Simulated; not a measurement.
# LaNb2N3: a trial structure relaxed, part 3 of 4

The task: take a trial cell of LaNb2N3 to zero force and stress.

DFT PBE, scalar-relativistic, plane waves, PAW. Earlier steps stand in the parts before.

## 4. Another rough relaxation

The end of the coarse run is made exact in the group found at a tolerance of 0.06 Å and reduced to its primitive cell.

File input.yaml:

```yaml
crystal:
  lattice:
    - [3.5814952308, 0.0, 0.0]
    - [0.0, 3.5814952308, 0.0]
    - [0.0, 0.0, 8.0675322582]
  atoms:
    - { symbol: La, position: [0.0, 0.0, 0.5] }
    - { symbol: Nb, position: [0.5, 0.5, 0.2317771541] }
    - { symbol: Nb, position: [0.5, 0.5, 0.7682228459] }
    - { symbol: "N", position: [0.5, 0.5, 0.0] }
    - { symbol: "N", position: [0.5, 0.5, 0.5] }
    - { symbol: "N", position: [0.0, 0.0, 0.0], spin: 1.07 }
basis:
  ecutwfc: 420
kpoints:
  mp_grid: { grid: [6, 6, 2] }
hamiltonian:
  xc: pbe
scf:
  occupations: { method: gaussian, width: 0.1 }
  lower_state_search: "off"
output:
  forces: true
  stress: true
  eigenvalues: true
  populations: true
magnetization:
  spin_polarized: true
relax:
  adjacent_minimum: "off"
  f_tol: 0.04
  max_steps: 70
  cell: { stress_tol: 0.4 }
```

The run is started by

```bash
$ dft run input.yaml --threads 1 --pin off --max-ram 2560MiB --backend cpu --events-out ev --progress --plain --runs-dir out
```

Log, shortened:

```text
[...]
relax step   6: F+E_penalty+E_count = -16502.15260464 eV  Δ(F+E_penalty+E_count) = +2.061e-3 eV  max|allowed force component| = 1.650e-2 eV/Å  Δτ_max = 0.0000 Å  P = +0.145 GPa  Ω = 101.510 Å³  stress off target by 2.92e-1 GPa  SCF on the basis re-selected at this cell (its energy is not [...]
SCF converged after 5 iterations
Magnetization: 0.9320 μB (26.4660 up, 25.5340 down)
[...]
    - { symbol: N, position: [0.5, 0.5, 0.0] }
    - { symbol: N, position: [0.5, 0.5, 0.49999999999999994] }
    - { symbol: N, position: [1.7154614886714378e-36, 3.807274222306508e-37, 0.0] }
--- Löwdin populations: 6 sites ---
  site symbol       q [e]    m [muB]
     0     La     10.9679     0.0731
     1     Nb     12.2991     0.0073
     2     Nb     12.2991     0.0073
     3      N      5.2840    -0.0036
     4      N      5.5732     0.0283
     5      N      5.3883     0.8188
  spilling = 0.003621 (of n_electrons = 52.000000)
```

Wall time 39 s (1 thread of Intel Xeon 6975P-C (Granite Rapids), shared host); peak memory 0.5 GiB.

Site by site:

```
atom  moment in the atom's sphere (μB)  Löwdin electrons
 La1                              0.02             10.97
 Nb2                              0.01             12.30
 Nb3                              0.01             12.30
  N4                              0.02              5.28
  N5                              0.03              5.57
  N6                              0.72              5.39
```

The Löwdin counts miss 0.19 of the 52 electrons, which the atomic orbitals do not span, so they are no charges.

## 5. Final relaxation

The end of the coarse run is made exact in the group found at a tolerance of 0.06 Å and reduced to its primitive cell.

File input.yaml:

```yaml
crystal:
  lattice:
    - [3.5215709143, 0.0, 0.0]
    - [0.0, 3.5215709143, 0.0]
    - [0.0, 0.0, 8.1853325029]
  atoms:
    - { symbol: La, position: [0.0, 0.0, 0.5] }
    - { symbol: Nb, position: [0.5, 0.5, 0.2280422262] }
    - { symbol: Nb, position: [0.5, 0.5, 0.7719577738] }
    - { symbol: "N", position: [0.5, 0.5, 0.0] }
    - { symbol: "N", position: [0.5, 0.5, 0.5] }
    - { symbol: "N", position: [0.0, 0.0, 0.0], spin: 0.79 }
basis:
  ecutwfc: 420
kpoints:
  mp_grid: { grid: [10, 10, 6] }
hamiltonian:
  xc: pbe
scf:
  occupations: { method: gaussian, width: 0.1 }
output:
  forces: true
  stress: true
  eigenvalues: true
  populations: true
magnetization:
  spin_polarized: true
relax:
  adjacent_minimum: "off"
  f_tol: 0.01
  max_steps: 80
  cell: { stress_tol: 0.05 }
```

The run is started by

```bash
$ dft run input.yaml --threads 1 --pin off --max-ram 2560MiB --backend cpu --events-out ev --progress --plain --runs-dir out
```

Log:

```text
Warning: RAYON_NUM_THREADS=1 ignored (pool sized by the plan → 1); use --threads N
La: projections on atomic orbitals take those of the free atom [Kr 4d10] 4f0 5s2 5p6 5d1 6s2, of charge +0.00 (hamiltonian.pseudopotentials.projection_atoms); the dataset's partial waves leave at most 1.9e-5 of an orbital's norm unspanned inside its sphere
[... 10 set-up lines as earlier in the session ...]
Crystal: 6 atoms, lattice volume = 101.510 Å³
Basis set: ecut = 420 eV, 1951 PW (Γ), exchange–correlation on 48×48×120 points (8 copies of the dense FFT grid, shifted against one another)
Bands: 33, of which v1, the nominal top of the filled ones, is band 26 counted from 1 (25 counted from 0)
[... 1 set-up line as earlier in the session ...]
Space group: P4/mmm (ITA 123), of the structure as read, at distance tolerance 4.7e-5 Å
Magnetic group: BNS 123.339 (UNI 999), of the structure as read, at distance tolerance 4.7e-5 Å
k-points: 84 of 600
[... 7 set-up lines as earlier in the session ...]
Initial density: superposition of atomic densities (chi_scale 0.1, normalization cell, long waves kept (reshape's long-wave potential 0.91 eV rms))
Starting moments: Σ|m| = 0.79 μB on 1 of 6 sites
[... 2 set-up lines as earlier in the session ...]
SCF iter   1: F=—  HF=-16521.907291 eV  |F-HF|=—  |Δ(HF+E_count)|=         —  Δρ=3.05e-1 (↑3.05e-1 ↓2.92e-1)  dr2=1.28e3  dr2_m=2.79e-1  M=0.374 μB ∫|m|=0.374 μB  β_m=0.30  ethr=3.10e-3  ⟨swp⟩=5.6  Hψ=22497  notcnv=0
Mixer restart at iter 1: flushing history
preconditioner: auto → Kerker (q_TF=auto, 2.440 Å⁻¹)  [metal: Δε(μ)=0.000 eV  Ē_g=7.436 eV  σ=0.100 eV  W_gap=0.00  n_scr=26 (ndim 8)  ℏωp=21.5 eV  f_vac=0.000  D(μ)=27.80/eV (n_scr^D=574)]
spin=Collinear: Kerker preconditioning applied to the charge; magnetization (m = ρ↑ − ρ↓) channel mixes plain (no charge-response kernel on spin).
SCF iter   2: F=—  HF=-16517.508522 eV  |F-HF|=—  |Δ(HF+E_count)|=    4.40e0  Δρ=8.54e-2 (↑8.54e-2 ↓8.42e-2)  dr2=4.87e1  dr2_m=7.01e-3  M=0.414 μB ∫|m|=0.531 μB  β_m=0.28  ethr=3.10e-3  ⟨swp⟩=10.9  Hψ=38190  notcnv=2  defer=98
SCF iter   3: F=—  HF=-16510.594728 eV  |F-HF|=—  |Δ(HF+E_count)|=    6.91e0  Δρ=6.13e-2 (↑6.13e-2 ↓6.02e-2)  dr2=2.91e1  dr2_m=5.34e-3  M=0.398 μB ∫|m|=0.525 μB  β_m=0.64  ethr=3.10e-3  ⟨swp⟩=5.3  Hψ=13748  notcnv=0  defer=203
SCF iter   4: F=—  HF=-16502.246856 eV  |F-HF|=—  |Δ(HF+E_count)|=    8.35e0  Δρ=2.37e-2 (↑2.37e-2 ↓2.19e-2)  dr2=4.10e0  dr2_m=2.46e-3  M=0.437 μB ∫|m|=0.548 μB  β_m=0.61  ethr=3.10e-3  ⟨swp⟩=4.9  Hψ=19512  notcnv=0  defer=234
SCF iter   5: F=—  HF=-16502.315664 eV  |F-HF|=—  |Δ(HF+E_count)|=   6.88e-2  Δρ=1.32e-2 (↑1.30e-2 ↓1.32e-2)  dr2=2.04e0  dr2_m=2.45e-4  M=0.437 μB ∫|m|=0.565 μB  β_m=0.64  ethr=3.10e-3  ⟨swp⟩=4.3  Hψ=11332  notcnv=0  defer=236
SCF iter   6: F=—  HF=-16502.214713 eV  |F-HF|=—  |Δ(HF+E_count)|=   1.01e-1  Δρ=7.93e-3 (↑7.93e-3 ↓7.77e-3)  dr2=4.23e-1  dr2_m=9.22e-4  M=0.512 μB ∫|m|=0.634 μB  β_m=0.74  ethr=3.10e-3  ⟨swp⟩=3.2  Hψ=8859  notcnv=0  defer=232
SCF iter   7: F=—  HF=-16502.180181 eV  |F-HF|=—  |Δ(HF+E_count)|=         —  Δρ=5.26e-3 (↑4.67e-3 ↓5.26e-3)  dr2=1.81e-1  dr2_m=9.21e-3  M=0.656 μB ∫|m|=0.786 μB  β_m=0.74  ethr=8.13e-4  ⟨swp⟩=4.3  Hψ=8675  notcnv=0  defer=181
Mixer restart at iter 7: flushing history
SCF iter   8: F=—  HF=-16502.158952 eV  |F-HF|=—  |Δ(HF+E_count)|=   2.12e-2  Δρ=4.42e-3 (↑4.42e-3 ↓3.93e-3)  dr2=2.08e-2  dr2_m=1.35e-2  M=0.777 μB ∫|m|=0.920 μB  β_m=0.87  ethr=3.49e-4  ⟨swp⟩=4.1  Hψ=10162  notcnv=0  defer=180
SCF iter   9: F=—  HF=-16502.155170 eV  |F-HF|=—  |Δ(HF+E_count)|=   3.78e-3  Δρ=2.45e-3 (↑2.45e-3 ↓2.05e-3)  dr2=1.77e-2  dr2_m=2.99e-3  M=0.846 μB ∫|m|=1.006 μB  β_m=0.93  ethr=4.00e-5  ⟨swp⟩=2.3  Hψ=8849  notcnv=0  defer=178
SCF iter  10: F=—  HF=-16502.158109 eV  |F-HF|=—  |Δ(HF+E_count)|=   2.94e-3  Δρ=2.82e-3 (↑2.82e-3 ↓2.09e-3)  dr2=1.91e-2  dr2_m=2.62e-3  M=0.950 μB ∫|m|=1.126 μB  β_m=0.84  ethr=3.40e-5  ⟨swp⟩=2.3  Hψ=8922  notcnv=0  defer=173
SCF iter  11: F=—  HF=-16502.155193 eV  |F-HF|=—  |Δ(HF+E_count)|=   2.92e-3  Δρ=6.05e-4 (↑4.89e-4 ↓6.05e-4)  dr2=8.76e-4  dr2_m=2.15e-4  M=0.982 μB ∫|m|=1.171 μB  β_m=0.86  ethr=3.40e-5  ⟨swp⟩=2.1  Hψ=8219  notcnv=0  defer=170
SCF iter  12: F=—  HF=-16502.155238 eV  |F-HF|=—  |Δ(HF+E_count)|=   4.52e-5  Δρ=3.48e-4 (↑2.64e-4 ↓3.48e-4)  dr2=2.52e-4  dr2_m=4.85e-5  M=0.991 μB ∫|m|=1.185 μB  β_m=0.90  ethr=1.69e-6  ⟨swp⟩=2.0  Hψ=7581  notcnv=0  defer=168
SCF iter  13: F=—  HF=-16502.155271 eV  |F-HF|=—  |Δ(HF+E_count)|=   3.32e-5  Δρ=2.06e-4 (↑1.67e-4 ↓2.06e-4)  dr2=1.84e-4  dr2_m=5.41e-6  M=0.995 μB ∫|m|=1.192 μB  β_m=0.77  ethr=4.85e-7  ⟨swp⟩=2.0  Hψ=8214  notcnv=0  defer=168
SCF iter  14: F=—  HF=-16502.155252 eV  |F-HF|=—  |Δ(HF+E_count)|=   1.89e-5  Δρ=4.51e-5 (↑4.51e-5 ↓4.34e-5)  dr2=4.71e-6  dr2_m=7.64e-7  M=0.996 μB ∫|m|=1.194 μB  β_m=0.89  ethr=3.54e-7  ⟨swp⟩=2.0  Hψ=7481  notcnv=0  defer=168
SCF iter  15: F=—  HF=-16502.154893 eV  |F-HF|=—  |Δ(HF+E_count)|=   3.59e-4  Δρ=2.20e-5 (↑2.20e-5 ↓1.15e-5)  dr2=2.12e-6  dr2_m=4.15e-8  M=0.997 μB ∫|m|=1.197 μB  β_m=0.94  ethr=9.05e-9  ⟨swp⟩=2.3  Hψ=9828  notcnv=0  defer=168
SCF iter  16: F=—  HF=-16502.154894 eV  |F-HF|=—  |Δ(HF+E_count)|=   6.08e-7  Δρ=8.67e-6 (↑8.67e-6 ↓6.36e-6)  dr2=4.13e-7  dr2_m=3.05e-8  M=0.997 μB ∫|m|=1.197 μB  β_m=0.97  ethr=4.08e-9  ⟨swp⟩=2.1  Hψ=7600  notcnv=0  defer=168
SCF iter  17: F=—  HF=-16502.154894 eV  |F-HF|=—  |Δ(HF+E_count)|=   4.37e-8  Δρ=2.82e-6 (↑2.38e-6 ↓2.82e-6)  dr2=3.55e-8  dr2_m=3.56e-9  M=0.998 μB ∫|m|=1.197 μB  β_m=0.95  ethr=7.95e-10  ⟨swp⟩=2.0  Hψ=7144  notcnv=0  defer=168
iter 18 did not close the SCF: its close was put off until two iterations running show no level that it waits for move by more than its bar (scf_convergence_deferred on its scf_iter line)
SCF iter  18: F=-16502.154894 eV  HF=-16502.154894 eV  |F-HF|=1.74e-9  |Δ(HF+E_count)|=  4.07e-10  Δρ=7.01e-7 (↑5.44e-7 ↓7.01e-7)  dr2=2.47e-9  dr2_m=4.12e-11  M=0.998 μB ∫|m|=1.197 μB  β_m=0.97  ethr=6.83e-11  ⟨swp⟩=11.1  Hψ=32729  notcnv=0
iter 19 did not close the SCF: its close was put off until two iterations running show no level that it waits for move by more than its bar (scf_convergence_deferred on its scf_iter line)
SCF iter  19: F=-16502.154894 eV  HF=-16502.154894 eV  |F-HF|=6.91e-11  |Δ(HF+E_count)|=  8.00e-11  Δρ=1.88e-7 (↑1.50e-7 ↓1.88e-7)  dr2=1.49e-10  dr2_m=6.52e-12  M=0.998 μB ∫|m|=1.197 μB  β_m=0.98  ethr=4.75e-12  ⟨swp⟩=1.1  Hψ=13353  notcnv=0
SCF iter  20: F=-16502.154894 eV  HF=-16502.154894 eV  |F-HF|=8.37e-11  |Δ(HF+E_count)|=  5.09e-11  Δρ=1.50e-7 (↑1.50e-7 ↓1.21e-7)  dr2=8.44e-11  dr2_m=2.50e-12  M=0.998 μB ∫|m|=1.197 μB  ethr=1.00e-12  ⟨swp⟩=1.0  Hψ=13081  notcnv=0
SCF 1 converged in 20 iterations: F = -16502.154894 eV  dr2 = 8.44e-11
relax step   1: F+E_penalty+E_count = -16502.15489379 eV  Δ(F+E_penalty+E_count) = +0.000e0 eV  max|allowed force component| = 1.014e-1 eV/Å  Δτ_max = 0.0000 Å  P = +0.229 GPa  Ω = 101.510 Å³  (20 SCF iters, dr2 threshold 1.00e-7 eV, accepted)
[... from here on, the SCF cycles and remarks between the steps are left out ...]
relax step   2: F+E_penalty+E_count = -16502.15665807 eV  Δ(F+E_penalty+E_count) = -1.764e-3 eV  max|allowed force component| = 8.080e-2 eV/Å  Δτ_max = 0.0045 Å  P = -0.339 GPa  Ω = 102.396 Å³  energy of the carried Pulay correction = -1.436e-3 eV  (11 SCF iters, dr2 threshold 6.00e-7 eV, accepted)
relax step   3: F+E_penalty+E_count = -16502.15158880 eV  Δ(F+E_penalty+E_count) = +5.069e-3 eV  max|allowed force component| = 1.145e-1 eV/Å  Δτ_max = 0.0265 Å  P = +0.818 GPa  Ω = 102.438 Å³  energy of the carried Pulay correction = -1.504e-3 eV  (11 SCF iters, dr2 threshold 6.00e-7 eV, rejected (line search))
relax step   4: F+E_penalty+E_count = -16502.15877323 eV  Δ(F+E_penalty+E_count) = -2.115e-3 eV  max|allowed force component| = 6.874e-3 eV/Å  Δτ_max = 0.0092 Å  P = -0.028 GPa  Ω = 102.424 Å³  energy of the carried Pulay correction = -1.481e-3 eV  (14 SCF iters, accepted)
relax step   5: F+E_penalty+E_count = -16502.15875517 eV  Δ(F+E_penalty+E_count) = +1.806e-5 eV  max|allowed force component| = 8.330e-3 eV/Å  Δτ_max = 0.0010 Å  P = +0.022 GPa  Ω = 102.452 Å³  energy of the carried Pulay correction = -1.527e-3 eV  (9 SCF iters, dr2 threshold 3.01e-8 eV, accepted)
relax step   6: F+E_penalty+E_count = -16502.15875914 eV  Δ(F+E_penalty+E_count) = -3.973e-6 eV  max|allowed force component| = 8.684e-5 eV/Å  Δτ_max = 0.0002 Å  P = +0.001 GPa  Ω = 102.452 Å³  energy of the carried Pulay correction = -1.527e-3 eV  (7 SCF iters, dr2 threshold 1.17e-8 eV, accepted)
relax step   7: F+E_penalty+E_count = -16502.16040546 eV  Δ(F+E_penalty+E_count) = -1.646e-3 eV  max|allowed force component| = 6.120e-4 eV/Å  Δτ_max = 0.0000 Å  P = +0.026 GPa  Ω = 102.452 Å³  stress off target by 3.70e-2 GPa  SCF on the basis re-selected at this cell (its energy is not comparable with the rows above)  (10 SCF iters)
basis re-selected at this cell: Δ(F+E_penalty+E_count) = -1.646e-3 eV, ΔP = +0.026 GPa vs the last step (what re-selecting the basis moved, of the pressure what is left beyond the Pulay correction that the steps carried, after the strain that the cell walked since its last selection, with what the two solves' SCF thresholds leave and, on support functions, any second-order correction that the steps lacked; it is no measure of the basis error at this ecutwfc). This SCF's stress stands 3.70e-2 GPa from its target on what of the cell is left free (relax.cell.stress_tol is 5.00e-2 GPa) and its largest allowed force component is 6.12e-4 eV/Å (relax.f_tol is 1.00e-2 eV/Å): within both
SCF converged after 10 iterations
Magnetization: 1.0528 μB (26.5264 up, 25.4736 down)
Absolute magnetization: 1.3553 μB (∫|ρ↑−ρ↓|, with the PAW one-centre terms)
Spin contamination: 0.1768 ħ² per cell (⟨S²⟩ above its minimum at these occupations)
Per-site moments (μB) at R_I (Å): [(0.009004023576589717, 1.0354249153402404), (-0.002730804457756098, 0.7708520469507281), (-0.0027308044577561016, 0.7708520469507277), (0.03985579202626103, 0.7708520469507277), (0.02111700815240651, 0.9060068439054452), (0.9271566877327404, 1.0354249153402404)]
Free energy (F): -16502.160405 eV
Harris-Foulkes:  -16502.160405 eV  (|F-HF|=2.55e-11)
Internal energy: -16502.133909 eV  (E = F + TS)
E sigma→0 (E₀):  -16502.147157 eV
Entropy (-TS):   -0.026497 eV (-4.416 meV/atom)
Fermi energy:    11.573887 eV
--- Per-component energies (eV) ---
  E_band       = -290.559776
  E_kinetic    = 1354.063054
  E_local      = -2756.079479  (includes V_loc(G=0)·N_el)
  E_nonlocal   = 475.122649
  E_hartree    = 881.003256
  E_xc         = -663.889000
  E_vxc        = -793.294399  (∫ρ·V_xc dr)
  E_paw        = -11942.235769  (= ΣΔE_a)
  E_vpaw       = -332.378412  (= ΣTr[D̂ρ^β])
  E_aug_tail   = 0.000275  (compensation charges beyond the density's cutoff)
  E_ewald      = -3850.118896
  E_smearing   = -0.026497  (= −TS)
  E_closure    = 0.000000  (closes the sum)
  Σ components = -16502.160405   (vs F -16502.160405, Δ=0.00e0)
--- Forces (eV/Å), atoms counted from 1 ---
  atom   1  La    -0.00000000    -0.00000000     0.00000000
  atom   2  Nb     0.00000000     0.00000000    -0.00061198
  atom   3  Nb     0.00000000     0.00000000     0.00061198
  atom   4  N      0.00000000     0.00000000     0.00000000
  atom   5  N      0.00000000     0.00000000     0.00000000
  atom   6  N      0.00000000    -0.00000000     0.00000000
  max |Σ_I F_I| component: 5.52e-30 eV/Å
--- Stress (GPa, compression-positive) ---
        0.037026       0.000000       0.000000
        0.000000       0.037026       0.000000
        0.000000       0.000000       0.005299
  P = ⅓ Tr σ = 0.0265 GPa (0.265 kbar)
--- Band table (eV; the first three rows and the last of 168) ---
  k-point 0 ↑: bands = ["-43.8869", "-43.8848", "-20.3787", "-20.1251", "-19.8573", "-19.8573", "-19.8499", "-19.8499", "-19.8386", "-4.0280", "-3.4267", "-3.4267", "-3.4073", "-2.1737", "-0.2605", "5.9860", "7.6059", "7.6059", "8.0225", "8.7968", "9.5730", "9.5730", "9.6061", "9.7219", "10.3080", "11.5758", "11.5758", "11.8997", "11.8997", "12.4848", "12.6180", "12.9642", "13.0409"]
[... 3 lines left out ...]
--- Relaxed structure (6 steps of the walk, 5 accepted, 1 SCFs on fresh bases) ---
  F+E_penalty+E_count = -16502.16040546 eV   max|allowed force component| = 6.120e-4 eV/Å   (the final SCF, on the basis selected at the relaxed cell)
  cell:  # Å, volume = 102.4523 Å³
    - [3.549847171134985, -3.4530600983433964e-34, 0.0]
    - [-3.4530600983433964e-34, 3.549847171134985, 0.0]
    - [0.0, 0.0, 8.130224925363263]
  atoms:
    - { symbol: La, position: [3.2040463402675124e-36, 9.812974325544745e-37, 0.5] }
    - { symbol: Nb, position: [0.5, 0.5, 0.22985000442021247] }
    - { symbol: Nb, position: [0.5, 0.5, 0.7701499955797876] }
    - { symbol: N, position: [0.5, 0.5, -3.587369093160932e-20] }
    - { symbol: N, position: [0.5, 0.5, 0.5] }
    - { symbol: N, position: [7.083616970793275e-36, -2.9673277193040487e-37, -3.587369093160932e-20] }
--- Löwdin populations: 6 sites ---
  site symbol       q [e]    m [muB]
     0     La     10.9611     0.0376
     1     Nb     12.2952    -0.0395
     2     Nb     12.2952    -0.0395
     3      N      5.3015     0.0166
     4      N      5.5768     0.0213
     5      N      5.3797     1.0575
  spilling = 0.003663 (of n_electrons = 52.000000)
```

It took 3 min on 1 thread of Intel Xeon 6975P-C (Granite Rapids), shared host; peak memory 0.73 GiB.

Relaxation path:

```csv
step,energy from step 1 (eV/cell),largest force component (eV/Å),pressure (GPa),volume (Å³)
1,0.0000,0.1014,0.23,101.51
2,-0.0018,0.0808,-0.34,102.40
3,0.0033,0.1145,0.82,102.44
4,-0.0039,0.0069,-0.03,102.42
5,-0.0039,0.0083,0.02,102.45
6,-0.0039,0.0001,0.00,102.45
7,-0.0055,0.0006,0.03,102.45
```

Step 1 is the start. Step 7 repeats the geometry before it on a plane-wave basis chosen anew for that cell, so its energy need not be comparable with the rows above. Step 3 was tried and not accepted.

|  | before | after | change |
| --- | --- | --- | --- |
| a (Å) | 3.522 | 3.550 | +0.8 % |
| b (Å) | 3.522 | 3.550 | +0.8 % |
| c (Å) | 8.185 | 8.130 | -0.7 % |
| volume (Å³/atom) | 16.92 | 17.08 | +0.9 % |
| shortest distance (Å) | 1.867 | 1.869 | +0.1 % |
| space group (0.01 Å) | P4/mmm | P4/mmm | same |

The run keeps the 16 symmetry operations of the start, so it could not have lowered the symmetry.

By site:

```
atom  moment in the atom's sphere (μB)  Löwdin electrons
 La1                              0.01             10.96
 Nb2                              0.00             12.30
 Nb3                              0.00             12.30
  N4                              0.04              5.30
  N5                              0.02              5.58
  N6                              0.93              5.38
```

The Löwdin counts miss 0.19 of the 52 electrons, which the atomic orbitals do not span, so they are no charges.

[end of part 3 of 4]
